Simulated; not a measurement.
# KScBr: one candidate structure, part 2 of 2

Where does KScBr go from the start given, KZnP type (P6_3/mmc, No. 194)?

DFT PBE, scalar-relativistic, plane waves, PAW.

### 4 Full relaxation

input.yaml

```yaml
crystal:
  lattice:
    - [4.61167131, 0.0, 0.0]
    - [-2.305835655, 3.9938245084, 0.0]
    - [0.0, 0.0, 13.619975793]
  atoms:
    - { symbol: K, position: [0.0, 0.0, 0.0] }
    - { symbol: K, position: [0.0, 0.0, 0.5] }
    - { symbol: Sc, position: [0.3333333333, 0.6666666667, 0.75] }
    - { symbol: Sc, position: [0.6666666667, 0.3333333333, 0.25] }
    - { symbol: Br, position: [0.3333333333, 0.6666666667, 0.25] }
    - { symbol: Br, position: [0.6666666667, 0.3333333333, 0.75] }
basis:
  ecutwfc: 420
kpoints:
  mp_grid: { grid: [12, 12, 4] }
hamiltonian:
  xc: pbe
scf:
  occupations: { method: gaussian, width: 0.1 }
output:
  forces: true
  stress: true
  eigenvalues: true
relax:
  adjacent_minimum: "off"
  f_tol: 0.01
  max_steps: 80
  cell: { stress_tol: 0.05 }
```

Command:

```sh
> dft run input.yaml --threads 1 --pin off --max-ram 2560MiB --backend cpu --events-out ev --progress --plain --runs-dir out
```

Standard output:

```text
Warning: RAYON_NUM_THREADS=1 ignored (pool sized by the plan → 1); use --threads N
Engine: dft, aarch64-unknown-linux-gnu
Pseudopotentials: kind: paw
Pseudopotential: K, paw, valence charge 9, recommended cutoff 420 eV (normal), K.paw
Pseudopotential: Sc, paw, valence charge 11, recommended cutoff 420 eV (normal), Sc.paw
Pseudopotential: Br, paw, valence charge 7, recommended cutoff 420 eV (normal), Br.paw
Functional definition: PBE
  parameter kappa = 0.804
  parameter beta = 0.06672455060314922
  exchange = pbe_x(kappa = kappa, mu = beta*pi^2/3)
  correlation = pbe_c(beta = beta)
Crystal: 6 atoms, lattice volume = 250.856 Å³
Basis set: ecut = 420 eV, 4947 PW (Γ), exchange–correlation on 64×64×192 points (8 copies of the dense FFT grid, shifted against one another)
Bands: 33, of which v1, the nominal top of the filled ones, is band 27 counted from 1 (26 counted from 0)
Symmetry: 24 space group operations
Space group: P63/mmc (ITA 194), of the structure as read, at distance tolerance 6.3e-5 Å
k-points: 57 of 576
Non-local potential: K, projectors of the file, l = 0: 3, l = 1: 2, l = 2: 2
Non-local potential: Sc, projectors of the file, l = 0: 3, l = 1: 2, l = 2: 3, l = 3: 1
Non-local potential: Br, projectors of the file, l = 0: 2, l = 1: 2, l = 2: 2
PAW form: soft (Blöchl's): semilocal exchange-correlation on the pseudo side does not see the compensation charge
PAW one-centre angular grid: K, 110 points (default); XC on 64 Gauss nodes
PAW one-centre angular grid: Sc, 590 points (default); XC on 64 Gauss nodes
PAW one-centre angular grid: Br, 110 points (default); XC on 64 Gauss nodes
Initial density: superposition of atomic densities (neutral atoms: chi_scale 0, normalization atom), corrected by the library's trained network
Initial wavefunctions: pseudopotential atomic-orbital guess
Functional: x = pbe(κ = 0.804, μ = 0.2195149727645171), c = pbe(β = 0.06672455060314922)
SCF iter   1: F=—  HF=-12914.826765 eV  |F-HF|=—  |Δ(HF+E_count)|=         —  Δρ=4.91e-3  dr2=1.00e-1  ethr=1.77e-3  ⟨swp⟩=7.5  Hψ=8636  notcnv=0
preconditioner: auto → Kerker (q_TF=auto, 2.112 Å⁻¹)  [metal: Δε(μ)=0.003 eV  Ē_g=4.798 eV  σ=0.100 eV  W_gap=0.02  n_scr=50 (ndim 8)  ℏωp=9.9 eV  f_vac=0.000  D(μ)=13.83/eV (n_scr^D=126)]
SCF iter   2: F=—  HF=-12914.819776 eV  |F-HF|=—  |Δ(HF+E_count)|=   6.99e-3  Δρ=2.50e-3  dr2=2.60e-2  ethr=1.85e-4  ⟨swp⟩=1.2  Hψ=2370  notcnv=0
SCF iter   3: F=—  HF=-12914.819814 eV  |F-HF|=—  |Δ(HF+E_count)|=   3.76e-5  Δρ=9.39e-4  dr2=4.30e-3  ethr=4.82e-5  ⟨swp⟩=1.4  Hψ=1914  notcnv=0
SCF iter   4: F=—  HF=-12914.820091 eV  |F-HF|=—  |Δ(HF+E_count)|=   2.78e-4  Δρ=2.81e-4  dr2=3.47e-4  ethr=7.96e-6  ⟨swp⟩=2.0  Hψ=2059  notcnv=0
SCF iter   5: F=—  HF=-12914.820118 eV  |F-HF|=—  |Δ(HF+E_count)|=   2.68e-5  Δρ=1.07e-4  dr2=6.37e-5  ethr=6.43e-7  ⟨swp⟩=2.4  Hψ=2938  notcnv=0
SCF iter   6: F=—  HF=-12914.820319 eV  |F-HF|=—  |Δ(HF+E_count)|=   2.01e-4  Δρ=3.22e-5  dr2=4.33e-6  ethr=1.18e-7  ⟨swp⟩=2.0  Hψ=2393  notcnv=0  defer=2
SCF iter   7: F=—  HF=-12914.820321 eV  |F-HF|=—  |Δ(HF+E_count)|=   1.90e-6  Δρ=7.14e-6  dr2=1.83e-7  ethr=8.02e-9  ⟨swp⟩=2.8  Hψ=3133  notcnv=0  defer=2
SCF iter   8: F=-12914.820321 eV  HF=-12914.820321 eV  |F-HF|=8.72e-9  |Δ(HF+E_count)|=   1.69e-7  Δρ=1.81e-6  dr2=1.10e-8  ethr=1.85e-10  ⟨swp⟩=7.6  Hψ=7794  notcnv=0
SCF 1 converged in 8 iterations: F = -12914.820321 eV  dr2 = 1.10e-8
relax step   1: F+E_penalty+E_count = -12914.82032139 eV  Δ(F+E_penalty+E_count) = +0.000e0 eV  max|allowed force component| = 7.864e-17 eV/Å  Δτ_max = 0.0000 Å  P = +0.024 GPa  Ω = 250.856 Å³  (8 SCF iters, dr2 threshold 1.00e-7 eV, accepted)
Crystal: 6 atoms, lattice volume = 251.056 Å³
Initial density: handed on by an earlier stage of this run
Initial wavefunctions: those handed on with the density
iter 1 solved again at ethr=1.15e-7 eV; its pass at ethr=3.10e-3 eV (dr2=6.19e-5 eV) is discarded
SCF iter   1: F=—  HF=-12914.820509 eV  |F-HF|=—  |Δ(HF+E_count)|=         —  Δρ=1.11e-4  dr2=4.33e-5  ethr=1.15e-7  ⟨swp⟩=3.1  Hψ=10337  notcnv=0
preconditioner: auto → Kerker (q_TF=auto, 2.112 Å⁻¹)  [metal: Δε(μ)=0.009 eV  Ē_g=4.783 eV  σ=0.100 eV  W_gap=0.05  n_scr=50 (ndim 8)  ℏωp=9.9 eV  f_vac=0.000  D(μ)=12.65/eV (n_scr^D=108)]
SCF iter   2: F=—  HF=-12914.820496 eV  |F-HF|=—  |Δ(HF+E_count)|=   1.32e-5  Δρ=5.82e-5  dr2=1.07e-5  ethr=8.01e-8  ⟨swp⟩=1.8  Hψ=2044  notcnv=0
SCF iter   3: F=—  HF=-12914.820701 eV  |F-HF|=—  |Δ(HF+E_count)|=   2.04e-4  Δρ=1.93e-5  dr2=2.61e-6  ethr=1.98e-8  ⟨swp⟩=2.0  Hψ=2259  notcnv=0
SCF iter   4: F=—  HF=-12914.820700 eV  |F-HF|=—  |Δ(HF+E_count)|=   3.27e-7  Δρ=6.30e-6  dr2=4.74e-7  ethr=4.83e-9  ⟨swp⟩=2.1  Hψ=2477  notcnv=0
SCF iter   5: F=—  HF=-12914.820700 eV  |F-HF|=—  |Δ(HF+E_count)|=   6.12e-8  Δρ=2.42e-6  dr2=2.03e-8  ethr=8.78e-10  ⟨swp⟩=2.0  Hψ=2378  notcnv=0
SCF iter   6: F=-12914.820700 eV  HF=-12914.820700 eV  |F-HF|=2.58e-10  |Δ(HF+E_count)|=   3.14e-9  Δρ=5.17e-7  dr2=1.03e-9  ethr=3.63e-11  ⟨swp⟩=4.7  Hψ=6405  notcnv=0
SCF 2 converged in 6 iterations: F = -12914.820700 eV  dr2 = 1.03e-9
relax step   2: F+E_penalty+E_count = -12914.82070036 eV  Δ(F+E_penalty+E_count) = -3.790e-4 eV  max|allowed force component| = 7.401e-17 eV/Å  Δτ_max = 0.0000 Å  P = -0.015 GPa  Ω = 251.056 Å³  energy of the carried Pulay correction = -8.222e-6 eV  (6 SCF iters, dr2 threshold 1.96e-8 eV, accepted)
Crystal: 6 atoms, lattice volume = 250.535 Å³
Basis set: ecut = 420 eV, 4959 PW (Γ), exchange–correlation on 64×64×192 points (8 copies of the dense FFT grid, shifted against one another)
iter 1 solved again at ethr=3.59e-7 eV; its pass at ethr=3.10e-3 eV (dr2=1.94e-4 eV) is discarded
SCF iter   1: F=—  HF=-12914.820928 eV  |F-HF|=—  |Δ(HF+E_count)|=         —  Δρ=1.54e-4  dr2=6.70e-5  ethr=3.59e-7  ⟨swp⟩=3.1  Hψ=10796  notcnv=0
preconditioner: auto → Kerker (q_TF=auto, 2.113 Å⁻¹)  [metal: Δε(μ)=0.007 eV  Ē_g=4.778 eV  σ=0.100 eV  W_gap=0.04  n_scr=50 (ndim 8)  ℏωp=10.0 eV  f_vac=0.000  D(μ)=12.61/eV (n_scr^D=108)]
SCF iter   2: F=—  HF=-12914.820918 eV  |F-HF|=—  |Δ(HF+E_count)|=   1.00e-5  Δρ=9.26e-5  dr2=2.66e-5  ethr=1.24e-7  ⟨swp⟩=1.0  Hψ=1881  notcnv=0
SCF iter   3: F=—  HF=-12914.820924 eV  |F-HF|=—  |Δ(HF+E_count)|=   5.99e-6  Δρ=1.74e-5  dr2=1.77e-6  ethr=4.93e-8  ⟨swp⟩=2.0  Hψ=2391  notcnv=0
SCF iter   4: F=—  HF=-12914.821133 eV  |F-HF|=—  |Δ(HF+E_count)|=   2.10e-4  Δρ=9.08e-6  dr2=2.99e-7  ethr=3.28e-9  ⟨swp⟩=2.0  Hψ=2399  notcnv=0
SCF iter   5: F=—  HF=-12914.821134 eV  |F-HF|=—  |Δ(HF+E_count)|=   1.13e-7  Δρ=2.36e-6  dr2=2.25e-8  ethr=5.54e-10  ⟨swp⟩=2.8  Hψ=3305  notcnv=0
SCF iter   6: F=-12914.821134 eV  HF=-12914.821134 eV  |F-HF|=1.96e-9  |Δ(HF+E_count)|=   1.51e-8  Δρ=8.08e-7  dr2=2.08e-9  ethr=3.07e-11  ⟨swp⟩=4.9  Hψ=6435  notcnv=0
SCF 3 converged in 6 iterations: F = -12914.821134 eV  dr2 = 2.08e-9
relax step   3: F+E_penalty+E_count = -12914.82113359 eV  Δ(F+E_penalty+E_count) = -4.332e-4 eV  max|allowed force component| = 1.288e-16 eV/Å  Δτ_max = 0.0000 Å  P = -0.033 GPa  Ω = 250.535 Å³  energy of the carried Pulay correction = +2.340e-5 eV  (6 SCF iters, dr2 threshold 1.66e-8 eV, accepted)
Crystal: 6 atoms, lattice volume = 249.772 Å³
Basis set: ecut = 420 eV, 4911 PW (Γ), exchange–correlation on 64×64×192 points (8 copies of the dense FFT grid, shifted against one another)
iter 1 solved again at ethr=3.55e-7 eV; its pass at ethr=3.10e-3 eV (dr2=1.92e-4 eV) is discarded
SCF iter   1: F=—  HF=-12914.821119 eV  |F-HF|=—  |Δ(HF+E_count)|=         —  Δρ=1.51e-4  dr2=1.19e-4  ethr=3.55e-7  ⟨swp⟩=3.2  Hψ=10055  notcnv=0
preconditioner: auto → Kerker (q_TF=auto, 2.114 Å⁻¹)  [metal: Δε(μ)=0.010 eV  Ē_g=4.778 eV  σ=0.100 eV  W_gap=0.06  n_scr=50 (ndim 8)  ℏωp=10.0 eV  f_vac=0.000  D(μ)=12.60/eV (n_scr^D=108)]
SCF iter   2: F=—  HF=-12914.821106 eV  |F-HF|=—  |Δ(HF+E_count)|=   1.28e-5  Δρ=7.41e-5  dr2=3.32e-5  ethr=2.20e-7  ⟨swp⟩=1.9  Hψ=2116  notcnv=0
SCF iter   3: F=—  HF=-12914.821080 eV  |F-HF|=—  |Δ(HF+E_count)|=   2.70e-5  Δρ=2.57e-5  dr2=5.65e-6  ethr=6.15e-8  ⟨swp⟩=2.0  Hψ=2374  notcnv=0
SCF iter   4: F=—  HF=-12914.821084 eV  |F-HF|=—  |Δ(HF+E_count)|=   4.96e-6  Δρ=1.10e-5  dr2=7.11e-7  ethr=1.05e-8  ⟨swp⟩=2.0  Hψ=2577  notcnv=0
SCF iter   5: F=—  HF=-12914.821297 eV  |F-HF|=—  |Δ(HF+E_count)|=   2.13e-4  Δρ=3.02e-6  dr2=3.48e-8  ethr=1.32e-9  ⟨swp⟩=2.0  Hψ=2338  notcnv=0
SCF iter   6: F=—  HF=-12914.821297 eV  |F-HF|=—  |Δ(HF+E_count)|=   1.20e-8  Δρ=8.74e-7  dr2=3.18e-9  ethr=6.44e-11  ⟨swp⟩=2.3  Hψ=3026  notcnv=0
SCF iter   7: F=—  HF=-12914.821297 eV  |F-HF|=—  |Δ(HF+E_count)|=   1.86e-9  Δρ=2.15e-7  dr2=3.82e-10  ethr=5.88e-12  ⟨swp⟩=2.8  Hψ=3102  notcnv=0
SCF iter   8: F=—  HF=-12914.821297 eV  |F-HF|=—  |Δ(HF+E_count)|=  6.55e-11  Δρ=8.68e-8  dr2=6.56e-11  ethr=1.00e-12  ⟨swp⟩=5.0  Hψ=6640  notcnv=0
SCF iter   9: F=-12914.821297 eV  HF=-12914.821297 eV  |F-HF|=3.64e-12  |Δ(HF+E_count)|=  3.64e-12  Δρ=3.50e-8  dr2=6.65e-12  ethr=1.00e-12  ⟨swp⟩=4.0  Hψ=5327  notcnv=0
SCF 4 converged in 9 iterations: F = -12914.821297 eV  dr2 = 6.65e-12
relax step   4: F+E_penalty+E_count = -12914.82129740 eV  Δ(F+E_penalty+E_count) = -1.638e-4 eV  max|allowed force component| = 7.170e-17 eV/Å  Δτ_max = 0.0000 Å  P = -0.013 GPa  Ω = 249.772 Å³  energy of the carried Pulay correction = +6.599e-5 eV  (9 SCF iters, accepted)
Initial wavefunctions: pseudopotential atomic-orbital guess (no wavefunctions were taken with the density)
iter 1 solved again at ethr=5.26e-7 eV; its pass at ethr=3.10e-3 eV (dr2=2.84e-4 eV) is discarded
SCF iter   1: F=—  HF=-12914.821027 eV  |F-HF|=—  |Δ(HF+E_count)|=         —  Δρ=7.23e-6  dr2=1.92e-8  ethr=5.26e-7  ⟨swp⟩=4.1  Hψ=13881  notcnv=0
eigensolver tolerance schedule: the retry pair's looser diagonalisation over-reported the residual by 14745.81 of it (diagonalisation noise at an unbounded share of the residual, at the tolerance the schedule requests for it); recorded, not acted on — ethr = c·dr2/N_el stays at c = 1.0e-1
preconditioner: auto → Kerker (q_TF=auto, 2.114 Å⁻¹)  [metal: Δε(μ)=0.009 eV  Ē_g=4.782 eV  σ=0.100 eV  W_gap=0.05  n_scr=50 (ndim 8)  ℏωp=10.0 eV  f_vac=0.000  D(μ)=12.61/eV (n_scr^D=108)]
SCF iter   2: F=—  HF=-12914.821232 eV  |F-HF|=—  |Δ(HF+E_count)|=   2.05e-4  Δρ=3.70e-6  dr2=6.17e-9  ethr=3.56e-11  ⟨swp⟩=4.1  Hψ=5452  notcnv=0
SCF iter   3: F=—  HF=-12914.821232 eV  |F-HF|=—  |Δ(HF+E_count)|=   9.57e-9  Δρ=1.57e-6  dr2=1.05e-9  ethr=1.14e-11  ⟨swp⟩=2.5  Hψ=2697  notcnv=0
iter 4 did not close the SCF: its close was put off for the readings that it lacked (scf_convergence_deferred on its scf_iter line)
SCF iter   4: F=-12914.821232 eV  HF=-12914.821232 eV  |F-HF|=3.64e-12  |Δ(HF+E_count)|=   2.29e-9  Δρ=9.88e-8  dr2=1.11e-11  ethr=1.95e-12  ⟨swp⟩=2.0  Hψ=2986  notcnv=0
iter 5 did not close the SCF: its close was put off for the readings that it lacked (scf_convergence_deferred on its scf_iter line)
SCF iter   5: F=-12914.821232 eV  HF=-12914.821232 eV  |F-HF|=3.64e-12  |Δ(HF+E_count)|=    0.00e0  Δρ=3.23e-8  dr2=3.02e-12  ethr=1.00e-12  ⟨swp⟩=1.0  Hψ=1881  notcnv=0
iter 6 did not close the SCF: its close was put off for the readings that it lacked (scf_convergence_deferred on its scf_iter line)
SCF iter   6: F=-12914.821232 eV  HF=-12914.821232 eV  |F-HF|=7.28e-12  |Δ(HF+E_count)|=  3.64e-12  Δρ=9.21e-9  dr2=2.92e-13  ethr=1.00e-12  ⟨swp⟩=1.0  Hψ=1881  notcnv=0
iter 7 did not close the SCF: its close was put off for the readings that it lacked (scf_convergence_deferred on its scf_iter line)
SCF iter   7: F=-12914.821232 eV  HF=-12914.821232 eV  |F-HF|=3.64e-12  |Δ(HF+E_count)|=    0.00e0  Δρ=4.22e-9  dr2=5.34e-14  ethr=1.00e-12  ⟨swp⟩=1.0  Hψ=1881  notcnv=0
SCF iter   8: F=-12914.821232 eV  HF=-12914.821232 eV  |F-HF|=0.00e0  |Δ(HF+E_count)|=    0.00e0  Δρ=1.85e-9  dr2=1.35e-14  ethr=1.00e-12  ⟨swp⟩=1.7  Hψ=4121  notcnv=0
SCF 5 converged in 8 iterations: F = -12914.821232 eV  dr2 = 1.35e-14
relax step   5: F+E_penalty+E_count = -12914.82123204 eV  Δ(F+E_penalty+E_count) = +6.536e-5 eV  max|allowed force component| = 2.621e-17 eV/Å  Δτ_max = 0.0000 Å  P = -0.013 GPa  Ω = 249.772 Å³  stress off target by 1.62e-2 GPa  SCF on the basis re-selected at this cell (its energy is not comparable with the rows above)  (8 SCF iters)
basis re-selected at this cell: Δ(F+E_penalty+E_count) = +6.536e-5 eV, ΔP = +0.000 GPa vs the last step (what re-selecting the basis moved, of the pressure what is left beyond the Pulay correction that the steps carried, after the strain that the cell walked since its last selection, with what the two solves' SCF thresholds leave and, on support functions, any second-order correction that the steps lacked; it is no measure of the basis error at this ecutwfc). This SCF's stress stands 1.62e-2 GPa from its target on what of the cell is left free (relax.cell.stress_tol is 5.00e-2 GPa) and its largest allowed force component is 2.62e-17 eV/Å (relax.f_tol is 1.00e-2 eV/Å): within both
SCF converged after 8 iterations
Free energy (F): -12914.821232 eV
Harris-Foulkes:  -12914.821232 eV  (|F-HF|=0.00e0)
Internal energy: -12914.758191 eV  (E = F + TS)
E sigma→0 (E₀):  -12914.789711 eV
Entropy (-TS):   -0.063041 eV (-10.507 meV/atom)
Fermi energy:    4.611502 eV
--- Per-component energies (eV) ---
  E_band       = -759.528659
  E_kinetic    = 1294.773004
  E_local      = -4406.787269  (includes V_loc(G=0)·N_el)
  E_nonlocal   = 338.649709
  E_hartree    = 1560.100068
  E_xc         = -1003.668862
  E_vxc        = -789.598665  (∫ρ·V_xc dr)
  E_paw        = -7970.393374  (= ΣΔE_a)
  E_vpaw       = -316.765585  (= ΣTr[D̂ρ^β])
  E_aug_tail   = 0.000012  (compensation charges beyond the density's cutoff)
  E_ewald      = -2727.431479
  E_smearing   = -0.063041  (= −TS)
  E_closure    = 0.000000  (closes the sum)
  Σ components = -12914.821232   (vs F -12914.821232, Δ=0.00e0)
--- Forces (eV/Å), atoms counted from 1 ---
  atom   1  K      0.00000000     0.00000000     0.00000000
  atom   2  K      0.00000000    -0.00000000    -0.00000000
  atom   3  Sc     0.00000000    -0.00000000     0.00000000
  atom   4  Sc     0.00000000     0.00000000    -0.00000000
  atom   5  Br     0.00000000     0.00000000    -0.00000000
  atom   6  Br    -0.00000000    -0.00000000     0.00000000
  max |Σ_I F_I| component: 9.25e-18 eV/Å
--- Stress (GPa, compression-positive) ---
       -0.016228      -0.000000       0.000000
        0.000000      -0.016228      -0.000000
        0.000000      -0.000000      -0.007506
  P = ⅓ Tr σ = -0.0133 GPa (-0.133 kbar)
--- Band table (eV; the first three rows and the last of 57) ---
  k-point 0: bands = ["-45.9789", "-45.9789", "-27.1314", "-27.1314", "-24.6606", "-24.6606", "-24.6606", "-24.6606", "-24.6325", "-24.6324", "-13.0639", "-13.0619", "-10.6278", "-10.6233", "-10.5913", "-10.5913", "-10.5913", "-10.5913", "-1.5152", "-1.5152", "-1.5131", "-1.5131", "-1.0564", "-0.9473", "2.5893", "3.6938", "4.1545", "5.0070", "5.2255", "5.3337", "5.3337", "5.3790", "5.3790"]
  k-point 1: bands = ["-45.9789", "-45.9789", "-27.1314", "-27.1314", "-24.6606", "-24.6606", "-24.6606", "-24.6606", "-24.6325", "-24.6324", "-13.0636", "-13.0622", "-10.6271", "-10.6239", "-10.5913", "-10.5913", "-10.5913", "-10.5913", "-1.5149", "-1.5149", "-1.5134", "-1.5134", "-1.0413", "-0.9642", "2.6852", "3.3565", "4.5301", "4.9997", "5.2501", "5.3401", "5.3401", "5.3721", "5.3721"]
  k-point 2: bands = ["-45.9789", "-45.9789", "-27.1314", "-27.1314", "-24.6606", "-24.6606", "-24.6606", "-24.6606", "-24.6325", "-24.6325", "-13.0629", "-13.0629", "-10.6255", "-10.6255", "-10.5913", "-10.5913", "-10.5913", "-10.5913", "-1.5141", "-1.5141", "-1.5141", "-1.5141", "-1.0037", "-1.0037", "2.9564", "2.9564", "4.9152", "4.9152", "5.3559", "5.3559", "5.3559", "5.3559", "5.4644"]
  k-point 56: bands = ["-45.9783", "-45.9783", "-27.1278", "-27.1278", "-24.6826", "-24.6826", "-24.6687", "-24.6687", "-24.6313", "-24.6313", "-12.8998", "-12.8998", "-10.6349", "-10.6349", "-10.6338", "-10.6338", "-10.6170", "-10.6170", "-1.8804", "-1.8804", "-1.5494", "-1.5494", "-0.8795", "-0.8795", "4.0586", "4.0586", "4.5565", "4.5565", "4.6431", "4.6431", "5.6064", "5.6064", "5.7964"]
--- Relaxed structure (4 steps of the walk, 4 accepted, 1 SCFs on fresh bases) ---
  F+E_penalty+E_count = -12914.82123204 eV   max|allowed force component| = 2.621e-17 eV/Å   (the final SCF, on the basis selected at the relaxed cell)
  cell:  # Å, volume = 249.7721 Å³
    - [4.6223949642049105, -9.388575133389247e-35, -2.93392972918414e-34]
    - [-2.3111974821024552, 4.003111465326713, -4.883414237123426e-19]
    - [-8.664982650220628e-34, -1.6653707131403103e-18, 13.49830290984004]
  atoms:
    - { symbol: K, position: [-1.2144455940123424e-34, 1.0280811379439073e-34, 6.628349970309732e-37] }
    - { symbol: K, position: [-6.018531076210112e-35, 9.62964972193618e-35, 0.5] }
    - { symbol: Sc, position: [0.3333333333333333, 0.6666666666666666, 0.7499999999999999] }
    - { symbol: Sc, position: [0.6666666666666666, 0.3333333333333333, 0.25] }
    - { symbol: Br, position: [0.3333333333333333, 0.6666666666666666, 0.25] }
    - { symbol: Br, position: [0.6666666666666666, 0.3333333333333333, 0.7499999999999999] }
```

It took 2.7 min on 1 thread of Arm Neoverse V1, shared host; peak memory 0.68 GiB.

The steps of the relaxation:

| step | E - E(step 1) (eV/cell) | largest force component (eV/Å) | pressure (GPa) | volume (Å³) |
| --- | --- | --- | --- | --- |
| 1 | 0.0000 | 0.0000 | 0.02 | 250.86 |
| 2 | -0.0004 | 0.0000 | -0.02 | 251.06 |
| 3 | -0.0008 | 0.0000 | -0.03 | 250.53 |
| 4 | -0.0010 | 0.0000 | -0.01 | 249.77 |
| 5 | -0.0009 | 0.0000 | -0.01 | 249.77 |

Step 1 is the start. Step 5 repeats the geometry before it on a plane-wave basis chosen anew for that cell, so its energy need not be comparable with the rows above.

|  | before | after | change |
| --- | --- | --- | --- |
| a (Å) | 4.612 | 4.622 | +0.2 % |
| b (Å) | 4.612 | 4.622 | +0.2 % |
| c (Å) | 13.620 | 13.498 | -0.9 % |
| volume (Å³/atom) | 41.81 | 41.63 | -0.4 % |
| shortest distance (Å) | 2.663 | 2.669 | +0.2 % |
| space group (0.01 Å) | P6_3/mmc | P6_3/mmc | same |

Forces and stress were held to the start's 24 operations: a distortion of lower symmetry was not tested.

### 5 Results

The summary covers parts 1 to 2. Changes of volume or cell count from the first structure of part 1.

Formation energies count from the elements, computed with the same settings in runs not shown here.

| quantity | value |
| --- | --- |
| cell | a = 4.622 Å, b = 4.622 Å, c = 13.498 Å, α = 90.00°, β = 90.00°, γ = 120.00° |
| space group | P6_3/mmc (No. 194) |
| volume | 41.63 Å³/atom |
| gap on the mesh | none (metal) |
| formation energy from the elements | -0.206 eV/atom |

The space group stayed P6_3/mmc, and from the first guess the volume went from 29.96 to 41.63 Å³/atom. With -0.21 eV/atom it lies under the elements, which doesn't yet make it stable against other compounds of them.
